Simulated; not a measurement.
# TiMoC2: the cost of one run

Program: an electronic-structure code. Level of theory: DFT PBE, scalar-relativistic, plane waves, PAW. These are calculated values, not measurements.

## 1. The system as given

The structure is tetragonal, space group P4mm (No. 99). Conventional cell: a = 4.526 Å, b = 4.526 Å, c = 3.254 Å, α = 90.00°, β = 90.00°, γ = 90.00°. Ti (site symmetry 4mm) has 8 C at 2.75 to 2.83 Å as nearest neighbours. Around Mo (site symmetry 4mm) lie 4 C at 2.30 Å. Around C (site symmetry 2mm) lie 2 Mo at 2.30 Å and 4 Ti at 2.75 to 2.83 Å.

Structure file:

```
CELL_PARAMETERS angstrom
4.52558 0.00000 0.00000
0.00000 4.52558 0.00000
0.00000 0.00000 3.25431
ATOMIC_POSITIONS crystal
Ti 0.00000 0.00000 0.47756
Mo 0.50000 0.50000 0.82280
C 0.50000 0.00000 0.95686
C 0.00000 0.50000 0.95686
```

The cell is invented: random cell by space group and Wyckoff sites (P4mm, No. 99). The dimensions are guesses.

## 2. The guess as it stands, on a coarse mesh

input.yaml

```yaml
crystal:
  lattice:
    - [4.52558086, 0.0, 0.0]
    - [0.0, 4.52558086, 0.0]
    - [0.0, 0.0, 3.25431205]
  atoms:
    - { symbol: Ti, position: [0.0, 0.0, 0.47756038] }
    - { symbol: Mo, position: [0.5, 0.5, 0.822795] }
    - { symbol: C, position: [0.5, 0.0, 0.9568576] }
    - { symbol: C, position: [0.0, 0.5, 0.9568576] }
basis:
  ecutwfc: 420
kpoints:
  mp_grid: { grid: [4, 4, 6] }
hamiltonian:
  xc: pbe
scf:
  occupations: { method: gaussian, width: 0.1 }
  lower_state_search: "off"
output:
  forces: true
  stress: true
  eigenvalues: true
```

The run is started by

```bash
$ dft run input.yaml --threads 1 --pin off --max-ram 2560MiB --backend cpu --events-out ev --progress --plain --runs-dir out
```

**Question.** How long does this run take on 1 thread of Intel Xeon at 2.50GHz (Skylake/Cascade Lake), shared host, and how much memory does it need?

About 7.3 s, with a peak of 0.38 GiB.
